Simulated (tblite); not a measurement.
# C4H8BF4P: the cost of one run

The runs use tblite 0.8.0 and PySCF 2.14.0, with density-fitted response routines of our own; the level of theory stands in each step. All values are computed, except where a source is named. Atoms are numbered from 0 throughout.

## Step 1: Starting geometry

18 atoms, charge 0, multiplicity 1; geometry from: force field or distance geometry start.

Bonds of the start (Å): F0–C1 1.38, C1–B2 1.60, B2–P3 1.91, C1–C4 1.53, C4–C5 1.34, C5–C6 1.51, C6–F7 1.39, C6–F8 1.37, C6–F9 1.38, C1–H10 1.10, B2–H11 1.19, B2–H12 1.20, P3–H13 1.41, P3–H14 1.40, P3–H15 1.39, C4–H16 1.08, C5–H17 1.09.

## Step 2: Optimising the geometry with GFN2-xTB

The job: settings as JSON, then the geometry in Å.

```
{"job": {"kind": "relax", "xc": "GFN2-xTB", "basis": "xTB"}, "charge": 0, "multiplicity": 1}
F     -0.029500    -1.150300    -0.938000
C     -0.176700    -0.138500    -0.004800
B     -1.614900    -0.266600     0.693400
P     -2.987200     0.056600    -0.601500
C      0.927800    -0.265300     1.040500
C      2.223600    -0.024700     0.773100
C      2.771000     0.418100    -0.563100
F      4.147300     0.575400    -0.462800
F      2.218600     1.622600    -0.926700
F      2.495100    -0.536700    -1.521100
H     -0.115700     0.842600    -0.499600
H     -1.770000    -1.356800     1.151800
H     -1.733000     0.544500     1.572500
H     -4.237400     0.022300     0.040900
H     -2.943400    -0.944400    -1.578500
H     -2.791800     1.309300    -1.178500
H      0.672400    -0.551900     2.052300
H      2.935000    -0.149900     1.591600
```

Launch:

```
$ OMP_NUM_THREADS=1 python probes_run.py task.json out
```

The driver reads the jobs from task.json and runs them one after another.

Q: Estimate the wall time and peak memory of this first job on 1 thread of Arm Neoverse N1, shared host.

About 3.2 s, with a peak of 0.18 GiB.
